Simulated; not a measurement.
# C2H9BOSi: molecular dynamics, part 2 of 2

Aim: follow the molecule's vibrations and see whether its bonds hold. The start is relaxed first. Runs: 339 steps of 0.5 fs under a Nosé-Hoover thermostat, set from 400 K to 10 K by a schedule; 400 steps of 0.5 fs at constant energy, with velocities drawn for 300 K. SMILES of the start: OCCB[SiH3].

RKS PBE0-D4/STO-3G.

## Step 8: Frames from the trajectory

Extended XYZ, with forces in eV/Å:

```xyz
14
time_fs=24.0 T=243 dE=0.4339
O    -1.950    1.867    1.250   -1.094    0.742   -0.151
C    -1.028    0.808    1.027    2.148   -0.607    0.391
C    -1.052    0.085   -0.345    0.442   -2.728   -0.186
B     0.096   -1.146   -0.427   -0.382    1.859   -0.522
Si    2.056   -0.977   -0.801   -0.631   -0.139   -0.598
H    -1.722    2.526    0.499   -0.006   -0.227    0.171
H     0.019    1.173    1.172   -0.057    0.014    0.069
H    -1.180    0.043    1.814   -0.298    0.207    0.066
H    -0.995    0.819   -1.160    0.254   -0.028   -0.102
H    -2.020   -0.451   -0.410    0.077    0.537   -0.256
H    -0.270   -2.249   -0.271   -0.304   -0.010    0.227
H     2.459    0.250   -1.460    0.003    0.048    0.468
H     2.743   -1.247    0.421    0.278    0.424    0.546
H     2.596   -2.016   -1.651   -0.430   -0.093   -0.122
14
time_fs=48.5 T=427 dE=0.3968
O    -1.861    1.839    1.221   -1.041    0.620    0.487
C    -0.902    0.810    1.031    1.462   -0.728   -1.903
C    -1.111   -0.042   -0.312    0.591   -0.907   -0.282
B     0.073   -1.119   -0.627   -1.333    0.836    0.499
Si    1.984   -0.914   -0.717    0.692   -0.197   -1.301
H    -1.666    2.466    0.440   -0.019   -0.133    0.018
H     0.108    1.240    0.884    0.320    0.085    0.416
H    -0.858    0.159    1.920   -0.357   -0.059    0.088
H    -1.173    0.691   -1.161    0.108   -0.454    0.583
H    -2.065   -0.594   -0.284   -0.066    0.385    0.106
H    -0.194   -2.256   -0.748   -0.551    0.060    0.032
H     2.544    0.242   -1.394   -0.115    0.111    0.554
H     2.484   -1.163    0.590    0.374    0.336    0.701
H     2.493   -2.032   -1.482   -0.064    0.047    0.002
14
time_fs=72.5 T=462 dE=0.3389
O    -1.744    1.747    1.163   -0.006    0.908    0.804
C    -0.672    0.815    0.942   -0.544   -1.246   -0.863
C    -1.092   -0.111   -0.255   -0.500   -0.393    0.558
B    -0.109   -1.170   -0.743    1.746   -1.161   -0.405
Si    1.897   -0.842   -0.619   -1.530    0.768   -1.237
H    -1.750    2.288    0.306    0.082    0.115   -0.238
H     0.362    1.206    0.763   -0.466    0.299    0.217
H    -0.665    0.162    1.847    0.287    0.355   -0.191
H    -1.182    0.405   -1.223    0.013    1.000   -0.181
H    -2.123   -0.478   -0.082    0.389   -0.022    0.138
H    -0.557   -2.105   -1.323    0.253    0.275    0.194
H     2.109    0.549   -1.047    0.014   -0.654   -0.093
H     2.293   -0.794    0.729    0.417   -0.340    1.075
H     2.751   -1.717   -1.403   -0.157    0.096    0.223
14
time_fs=97.0 T=208 dE=0.4138
O    -1.639    1.781    1.220    1.061   -0.789   -0.623
C    -0.588    0.802    0.841   -1.471   -0.565   -0.585
C    -1.054   -0.238   -0.290   -1.783    1.339    0.239
B    -0.075   -1.225   -0.891    1.052   -0.883    0.352
Si    1.779   -0.775   -0.534    0.375    0.611   -1.427
H    -1.854    2.168    0.301   -0.108    0.223   -0.034
H     0.368    1.238    0.497   -0.067    0.519    0.107
H    -0.390    0.250    1.776    0.142   -0.164   -0.043
H    -1.348    0.283   -1.253    0.253    0.284    0.756
H    -2.008   -0.708   -0.008   -0.037    0.005    0.288
H    -0.448   -2.167   -1.502    0.012    0.380    0.065
H     1.964    0.643   -0.862    0.108   -0.633   -0.395
H     2.054   -0.718    0.845    0.225   -0.541    1.065
H     2.698   -1.618   -1.266    0.236    0.214    0.235
14
time_fs=121.0 T=189 dE=0.3091
O    -1.550    1.756    1.255    0.633   -0.386   -0.801
C    -0.610    0.755    0.716   -0.735    0.847    0.061
C    -1.244   -0.239   -0.312    0.488   -0.949    1.122
B    -0.095   -1.165   -0.871    0.799    0.113   -0.457
Si    1.827   -0.755   -0.505   -0.723    0.489   -0.724
H    -1.802    2.219    0.374   -0.187    0.105    0.319
H     0.233    1.195    0.139   -0.106    0.527    0.499
H    -0.170    0.268    1.609   -0.200   -0.312   -0.270
H    -1.759    0.325   -1.096    0.024    0.132   -0.380
H    -2.021   -0.876    0.158    0.113    0.230   -0.079
H    -0.326   -2.131   -1.489   -0.397   -0.124   -0.046
H     2.137    0.643   -0.851    0.095   -0.788   -0.101
H     1.914   -0.798    0.904    0.324   -0.131    0.942
H     2.792   -1.695   -1.043   -0.129    0.248   -0.086
14
time_fs=145.5 T=130 dE=0.2755
O    -1.568    1.761    1.308   -0.120   -0.227   -0.491
C    -0.671    0.810    0.643    0.587    1.340    0.909
C    -1.217   -0.258   -0.306   -0.498   -0.447   -0.315
B    -0.065   -1.157   -0.874    0.501    0.819   -0.275
Si    1.838   -0.775   -0.488    0.093   -0.608   -1.567
H    -1.943    2.333    0.545    0.161   -0.285   -0.093
H     0.152    1.311    0.082   -0.217    0.328    0.269
H    -0.193    0.329    1.515    0.127   -0.326   -0.122
H    -1.786    0.210   -1.140    0.140   -0.299    0.281
H    -1.910   -0.916    0.233   -0.426   -0.067   -0.034
H    -0.304   -1.966   -1.680   -0.283   -0.323   -0.005
H     2.265    0.494   -1.106   -0.245   -0.505    0.544
H     2.178   -0.884    0.880    0.126    0.362    0.888
H     2.613   -1.822   -1.125    0.054    0.237    0.011
14
time_fs=169.5 T=58 dE=0.1363
O    -1.663    1.737    1.311   -0.045   -0.111    0.282
C    -0.649    0.905    0.672    0.137    0.716    0.627
C    -1.152   -0.214   -0.251   -0.083   -0.667   -0.500
B    -0.052   -1.131   -0.924    0.187   -0.266    0.537
Si    1.855   -0.846   -0.517    0.253    0.622   -1.151
H    -2.152    2.210    0.553    0.216   -0.202   -0.421
H     0.093    1.496    0.094   -0.035    0.214    0.077
H    -0.111    0.487    1.544    0.102   -0.200   -0.161
H    -1.712    0.253   -1.075   -0.292   -0.048   -0.120
H    -1.869   -0.876    0.275    0.038    0.197   -0.107
H    -0.424   -2.013   -1.607   -0.071    0.143   -0.089
H     2.182    0.450   -1.131   -0.081   -0.384    0.474
H     2.044   -0.773    0.891    0.090    0.173    0.572
H     2.878   -1.736   -1.030   -0.416   -0.186   -0.018
```

On run 1: The set-point goes from 400 to 10 K in 170 fs, and the last tenth of the run averages 116 K. Such a rate, of order 10^15 K/s, is far beyond any furnace or quench, and the atoms lag the set-point. The conserved energy strays from its start by at most 0.19 meV/atom, 0.6 % of the mean kinetic energy, which is good for a step of 0.5 fs. The bonding pattern survives the run.

## Step 9: Run 2

400 steps of 0.5 fs at constant energy, with velocities drawn for 300 K, from the relaxed start.

Contents of input.yaml:

```yaml
crystal:
  periodic: [false, false, false]
  atoms:
    - { symbol: O, position_ang: [-2.007738, 1.801022, 1.169879] }
    - { symbol: C, position_ang: [-0.992041, 0.766762, 1.080487] }
    - { symbol: C, position_ang: [-0.886551, 0.131386, -0.358849] }
    - { symbol: B, position_ang: [0.109246, -1.077517, -0.295029] }
    - { symbol: Si, position_ang: [1.992645, -0.984817, -0.834429] }
    - { symbol: H, position_ang: [-1.660657, 2.488437, 0.499747] }
    - { symbol: H, position_ang: [0.008281, 1.145238, 1.386013] }
    - { symbol: H, position_ang: [-1.292044, -0.011175, 1.807597] }
    - { symbol: H, position_ang: [-0.579548, 0.925561, -1.054908] }
    - { symbol: H, position_ang: [-1.90093, -0.194471, -0.634976] }
    - { symbol: H, position_ang: [-0.30214, -2.078573, 0.164619] }
    - { symbol: H, position_ang: [2.359056, 0.286385, -1.413019] }
    - { symbol: H, position_ang: [2.845066, -1.210127, 0.312359] }
    - { symbol: H, position_ang: [2.294353, -2.01731, -1.80069] }
basis:
  gaussian: { orbitals: STO-3G }
hamiltonian:
  xc: pbe0
  dispersion: d4
md:
  timestep: 0.5
  n_steps: 400
  ensemble: nve
  temperature: 300.0
  initial_velocities: maxwell_boltzmann
  seed: 503949
scf:
  lower_state_search: "off"
```

Started as:

```sh
$ dft run input.yaml --threads 1 --pin off --max-ram 2048MiB --backend cpu --events-out ev --progress --plain --runs-dir out
```

What it wrote, shortened:

```text
Warning: RAYON_NUM_THREADS=1 ignored (pool sized by the plan → 1); use --threads N
[...]
Functional definition: PBE0
[...]
554 factors; integrals over basis functions are off by at most 2.0e-5 eV
[...]
mean field -12658.28703306 eV, -465.1834683697 hartree, gradient 7.7e-6 eV, S^2 0.000000; 0 other end points of the search recorded, 0 dependent functions left out
[...]
reference -12658.28705196 eV, -465.1834690644 hartree; 24, 24 occupied and 14, 14 virtual orbitals, 554 factors
md step     0: t =     0.00 fs  T =   300.0 K  F+E_penalty+E_count = -12658.50445134 eV  E_kin = 0.465336 eV  conserved = -12658.03911534 eV  (12 SCF iters)
[...]
md step    17: t =     8.50 fs  T =   158.3 K  F+E_penalty+E_count = -12658.28298488 eV  E_kin = 0.245535 eV  conserved = -12658.03745016 eV  (13 SCF iters, 3 dispersion substeps)
[...]
md step    34: t =    17.00 fs  T =   176.2 K  F+E_penalty+E_count = -12658.31084722 eV  E_kin = 0.273329 eV  conserved = -12658.03751812 eV  (13 SCF iters, 3 dispersion substeps)
[...]
md step    51: t =    25.50 fs  T =   202.9 K  F+E_penalty+E_count = -12658.35315168 eV  E_kin = 0.314745 eV  conserved = -12658.03840683 eV  (19 SCF iters, 3 dispersion substeps)
[...]
md step    68: t =    34.00 fs  T =   144.3 K  F+E_penalty+E_count = -12658.26144476 eV  E_kin = 0.223866 eV  conserved = -12658.03757897 eV  (12 SCF iters, 3 dispersion substeps)
md step    69: t =    34.50 fs  T =   143.8 K  F+E_penalty+E_count = -12658.26064553 eV  E_kin = 0.223000 eV  conserved = -12658.03764543 eV  (12 SCF iters, 3 dispersion substeps)
```

## Step 10: The output, continued: dynamics from the start

Output, continued, shortened:

```text
md step    70: t =    35.00 fs  T =   146.3 K  F+E_penalty+E_count = -12658.26474699 eV  E_kin = 0.226998 eV  conserved = -12658.03774902 eV  (19 SCF iters, 3 dispersion substeps)
[...]
md step    93: t =    46.50 fs  T =   178.4 K  F+E_penalty+E_count = -12658.31395038 eV  E_kin = 0.276739 eV  conserved = -12658.03721114 eV  (19 SCF iters, 3 dispersion substeps)
[...]
md step   116: t =    58.00 fs  T =   170.3 K  F+E_penalty+E_count = -12658.30194569 eV  E_kin = 0.264127 eV  conserved = -12658.03781903 eV  (19 SCF iters, 3 dispersion substeps)
[...]
md step   139: t =    69.50 fs  T =   183.9 K  F+E_penalty+E_count = -12658.32372358 eV  E_kin = 0.285269 eV  conserved = -12658.03845461 eV  (19 SCF iters, 3 dispersion substeps)
[...]
md step   161: t =    80.50 fs  T =   152.0 K  F+E_penalty+E_count = -12658.27391156 eV  E_kin = 0.235735 eV  conserved = -12658.03817676 eV  (19 SCF iters, 3 dispersion substeps)
md step   162: t =    81.00 fs  T =   152.3 K  F+E_penalty+E_count = -12658.27443568 eV  E_kin = 0.236282 eV  conserved = -12658.03815327 eV  (19 SCF iters, 3 dispersion substeps)
```

## Step 11: The log goes on: dynamics from the start

The log, continued, shortened:

```text
md step   163: t =    81.50 fs  T =   150.7 K  F+E_penalty+E_count = -12658.27177458 eV  E_kin = 0.233693 eV  conserved = -12658.03808148 eV  (19 SCF iters, 3 dispersion substeps)
[...]
md step   181: t =    90.50 fs  T =   147.3 K  F+E_penalty+E_count = -12658.26613549 eV  E_kin = 0.228462 eV  conserved = -12658.03767350 eV  (19 SCF iters, 3 dispersion substeps)
[...]
md step   199: t =    99.50 fs  T =   164.4 K  F+E_penalty+E_count = -12658.29349999 eV  E_kin = 0.254929 eV  conserved = -12658.03857049 eV  (19 SCF iters, 3 dispersion substeps)
[...]
md step   217: t =   108.50 fs  T =   107.5 K  F+E_penalty+E_count = -12658.20478331 eV  E_kin = 0.166818 eV  conserved = -12658.03796527 eV  (13 SCF iters, 3 dispersion substeps)
[...]
Atom 6 at     0.179555     0.932841     1.250153 Å, force    -0.302211     0.074895    -0.123773 eV/Å
Atom 7 at    -1.296569     0.250405     1.977243 Å, force    -0.094740    -0.217668     0.780994 eV/Å
Atom 8 at    -1.432149     0.329101    -0.995471 Å, force     0.266039    -0.250359     0.259361 eV/Å
Atom 9 at    -2.002583    -0.865438     0.139042 Å, force     0.069705     0.094385    -0.144871 eV/Å
Atom 10 at    -0.410052    -2.155389    -1.209072 Å, force     0.408069     0.490070     0.223399 eV/Å
Atom 11 at     2.446096     0.129441     0.250333 Å, force     0.119319     0.488473     0.736962 eV/Å
Atom 12 at     2.794847    -1.983221    -0.595298 Å, force    -0.044874    -0.087434    -0.132008 eV/Å
Atom 13 at     2.079921    -0.162905    -1.969313 Å, force     0.171764    -0.425231     0.340685 eV/Å
Dipole moment:     0.055707    -0.113276    -0.190104 e Å
Checks for a lower state left out: stability, starts, cluster_reference, orbital_swaps, neighbouring_geometries, increment
```

It took 14 min on 1 thread of Arm Neoverse V1, shared host; peak memory 0.09 GiB.

## Step 12: Frames and traces

One step in 21; energies are changes from step 0:

| time (fs) | T (K) | potential energy change (meV/atom) | total energy change (meV/atom) |
| --- | --- | --- | --- |
| 0.0 | 300 | 0.0 | 0.00 |
| 10.5 | 188 | 12.4 | 0.07 |
| 21.0 | 172 | 14.3 | 0.10 |
| 31.5 | 190 | 12.3 | 0.07 |
| 42.0 | 202 | 11.0 | 0.11 |
| 52.5 | 144 | 17.4 | 0.13 |
| 63.0 | 147 | 17.0 | 0.09 |
| 73.5 | 164 | 15.2 | 0.07 |
| 84.0 | 148 | 17.0 | 0.10 |
| 94.5 | 148 | 16.9 | 0.06 |
| 105.0 | 107 | 21.4 | 0.06 |
| 115.5 | 121 | 20.0 | 0.08 |
| 126.0 | 117 | 20.3 | 0.09 |
| 136.5 | 125 | 19.4 | 0.10 |
| 147.0 | 108 | 21.4 | 0.12 |
| 157.5 | 142 | 17.6 | 0.09 |
| 168.0 | 137 | 18.1 | 0.07 |
| 178.5 | 122 | 19.8 | 0.08 |
| 189.0 | 179 | 13.4 | 0.05 |
| 199.5 | 138 | 18.0 | 0.06 |
| 200.0 | 139 | 17.9 | 0.05 |

time (fs), T (K) and a bar:
```
      0.0        300 ##############################
      8.5        158 ###########
     17.5        182 ##############
     26.0        196 ################
     35.0        146 #########
     43.5        233 #####################
     52.0        147 #########
     61.0        164 ############
     69.5        184 ##############
     78.5        132 #######
     87.0        186 ###############
     95.5        135 ########
    104.5        107 ####
    113.0        127 #######
    121.5         79 
    130.5        157 ###########
    139.0        142 #########
    148.0        120 ######
    156.5        132 #######
    165.0        127 #######
    174.0        144 #########
    182.5        130 #######
    191.5        139 ########
    200.0        139 ########
```

## Step 13: Snapshots as a file

Extended XYZ, with forces in eV/Å:

```xyz
14
time_fs=28.5 T=186 dE=0.1775
O    -1.830    1.872    1.098    0.129   -0.137    0.107
C    -0.984    0.684    1.102   -0.073    0.173   -1.004
C    -1.010    0.000   -0.335    0.372   -0.246    0.956
B     0.041   -1.167   -0.339    0.751    0.579   -0.371
Si    1.973   -0.885   -0.789   -0.136   -1.228   -0.446
H    -1.542    2.313    0.220   -0.003    0.024    0.259
H     0.077    0.908    1.328    0.163    0.276    0.176
H    -1.350    0.022    1.897   -0.251   -0.255    0.129
H    -0.736    0.807   -1.000    0.343    0.511   -0.680
H    -2.036   -0.265   -0.577   -0.457   -0.404    0.081
H    -0.279   -2.240   -0.019   -0.222   -0.309    0.116
H     2.371    0.481   -1.027   -0.090    0.057    0.001
H     2.802   -1.412    0.304   -0.276    0.214   -0.506
H     2.290   -1.677   -2.032   -0.248    0.744    1.182
14
time_fs=57.0 T=179 dE=0.1887
O    -1.707    1.930    1.077    0.277   -0.582   -0.209
C    -0.954    0.665    1.029   -0.199    0.726   -0.700
C    -1.060   -0.149   -0.356    0.514   -0.477    1.838
B     0.066   -1.246   -0.385   -0.802   -0.765    0.096
Si    1.905   -0.819   -0.733    0.492    1.242    0.604
H    -1.107    2.569    0.551   -0.003   -0.191   -0.080
H     0.114    0.843    1.273    0.012   -0.086    0.043
H    -1.407    0.062    1.821   -0.011   -0.436    0.331
H    -0.968    0.564   -1.151    0.101    0.776   -0.947
H    -2.035   -0.614   -0.377   -0.828    0.021   -0.210
H    -0.226   -2.387   -0.177    0.002    0.636   -0.021
H     2.118    0.618   -0.572    0.057   -0.427   -0.098
H     2.799   -1.483    0.178    0.144   -0.166   -0.041
H     2.232   -1.140   -2.078    0.245   -0.271   -0.606
14
time_fs=85.5 T=170 dE=0.2027
O    -1.577    1.899    0.998    0.052   -0.224    0.333
C    -0.884    0.610    1.000    0.058    0.894   -0.106
C    -1.139   -0.199   -0.327    0.652   -0.665    0.728
B    -0.028   -1.318   -0.387    0.638    1.098   -0.801
Si    1.874   -0.730   -0.679   -1.242   -0.312    0.836
H    -1.001    2.454    0.369    0.100   -0.042   -0.168
H     0.211    0.720    1.206   -0.348    0.087   -0.333
H    -1.283    0.068    1.863   -0.374   -0.388    0.247
H    -1.057    0.489   -1.160    0.415    0.564   -0.520
H    -2.164   -0.555   -0.356   -0.430   -0.286    0.265
H    -0.330   -2.436   -0.368   -0.051   -0.563    0.215
H     2.130    0.607   -0.243   -0.050    0.365    0.150
H     2.831   -1.557   -0.022    0.349   -0.376    0.111
H     2.112   -0.730   -2.070    0.232   -0.151   -0.957
14
time_fs=114.5 T=130 dE=0.2641
O    -1.488    1.916    0.957   -0.102   -0.115    0.201
C    -0.866    0.601    1.024    0.147   -0.009   -1.034
C    -1.137   -0.253   -0.291    0.462   -0.161    0.697
B    -0.014   -1.342   -0.466   -0.417    0.394   -0.043
Si    1.819   -0.689   -0.647    1.097   -0.660   -0.949
H    -1.259    2.211    0.007    0.145    0.010    0.132
H     0.247    0.659    1.175   -0.605    0.124    0.173
H    -1.331    0.068    1.863    0.082   -0.020    0.476
H    -1.053    0.469   -1.114   -0.161   -0.004   -0.319
H    -2.151   -0.657   -0.248   -0.263    0.108   -0.164
H    -0.290   -2.490   -0.462    0.120    0.179   -0.024
H     2.123    0.512    0.086   -0.138    0.156    0.064
H     2.719   -1.718   -0.128   -0.068    0.391   -0.355
H     2.157   -0.389   -2.076   -0.301   -0.393    1.144
14
time_fs=143.0 T=141 dE=0.2471
O    -1.528    1.959    0.954    0.173   -0.260   -0.323
C    -0.906    0.640    1.009    0.959    0.084    0.249
C    -1.164   -0.312   -0.232   -0.266    1.048   -0.738
B     0.013   -1.322   -0.520   -0.773   -0.541    0.151
Si    1.856   -0.727   -0.640    0.555    1.340    0.192
H    -0.932    2.410    0.252   -0.268    0.010    0.102
H     0.208    0.747    1.170   -0.768   -0.096   -0.264
H    -1.282    0.157    1.923   -0.313   -0.153    0.144
H    -1.252    0.382   -1.127    0.330   -0.722    0.689
H    -2.163   -0.786   -0.170    0.355    0.081    0.237
H    -0.291   -2.444   -0.762    0.203    0.313    0.037
H     2.134    0.495    0.150   -0.162   -0.847   -0.340
H     2.939   -1.659   -0.388   -0.289   -0.019   -0.135
H     1.907   -0.242   -2.009    0.264   -0.238   -0.001
14
time_fs=171.5 T=117 dE=0.2850
O    -1.611    1.955    0.911   -0.292   -0.156    0.181
C    -0.921    0.672    1.055    0.995    1.057   -0.024
C    -1.160   -0.318   -0.128   -0.319    1.113   -1.079
B    -0.005   -1.263   -0.565    0.289    0.520    0.166
Si    1.907   -0.753   -0.678   -0.786   -0.566    1.101
H    -0.964    2.490    0.337    0.078   -0.087   -0.191
H     0.181    0.866    1.194   -0.643   -0.421   -0.054
H    -1.311    0.243    1.984   -0.101   -0.377    0.374
H    -1.199    0.364   -1.056   -0.243   -0.913    0.929
H    -2.159   -0.792   -0.022    0.487    0.205   -0.170
H    -0.324   -2.314   -0.927   -0.002   -0.612   -0.296
H     2.351    0.195    0.292   -0.069    0.340    0.398
H     2.656   -1.940   -0.424    0.433   -0.356   -0.136
H     2.275   -0.192   -1.910    0.175    0.251   -1.199
14
time_fs=200.0 T=139 dE=0.2504
O    -1.688    1.952    0.931   -0.226    0.126    0.381
C    -0.911    0.734    1.082    0.714    0.325   -0.646
C    -1.109   -0.259   -0.096   -1.056   -0.010   -0.286
B     0.010   -1.191   -0.636    0.246   -0.707   -0.132
Si    1.943   -0.823   -0.664   -0.501    0.067   -1.117
H    -1.505    2.216   -0.033    0.231    0.033   -0.141
H     0.180    0.933    1.250   -0.302    0.075   -0.124
H    -1.297    0.250    1.977   -0.095   -0.218    0.781
H    -1.432    0.329   -0.996    0.266   -0.250    0.259
H    -2.003   -0.865    0.139    0.070    0.094   -0.145
H    -0.410   -2.155   -1.209    0.408    0.490    0.223
H     2.446    0.129    0.250    0.119    0.488    0.737
H     2.795   -1.983   -0.595   -0.045   -0.087   -0.132
H     2.080   -0.163   -1.969    0.172   -0.425    0.341
```

On run 2: The temperature starts at 300 K and averages 129 K in the second half, where it ranges from 77 to 179 K; a mean near half the start is what vibrations about a minimum give, since they share energy equally between motion and strain. The total energy strays from its start by at most 0.14 meV/atom, 0.8 % of the mean kinetic energy, so a step of 0.5 fs is short enough over this time. The bonding pattern survives the run.

## Step 14: Results

The summary covers parts 1 to 2.

```
                                     quantity                                    value
                      relaxation of the start                 25 moves, 0.816 eV lower
                                run 1: length                      339 steps of 0.5 fs
      run 1: temperature, first and last step                             400 and 58 K
              run 1: temperature, second half             mean 180 K, from 58 to 305 K
         run 1: potential energy, second half  +20 meV/atom from this run's first step
run 1: largest change of the conserved energy                            0.19 meV/atom
                run 1: bonds formed or broken                                        0
                                run 2: length                      400 steps of 0.5 fs
      run 2: temperature, first and last step                            300 and 139 K
              run 2: temperature, second half             mean 129 K, from 77 to 179 K
         run 2: potential energy, second half  +19 meV/atom from this run's first step
    run 2: largest change of the total energy                            0.14 meV/atom
                run 2: bonds formed or broken                                        0
```

Mean temperatures of the second halves: 180 K, 129 K. No bond formed or broke in any run. Averages from a run of 200 fs with 14 atoms are rough. The nuclei move classically, without zero-point motion, which matters most for hydrogen. In so small a basis the energies are only a sketch.
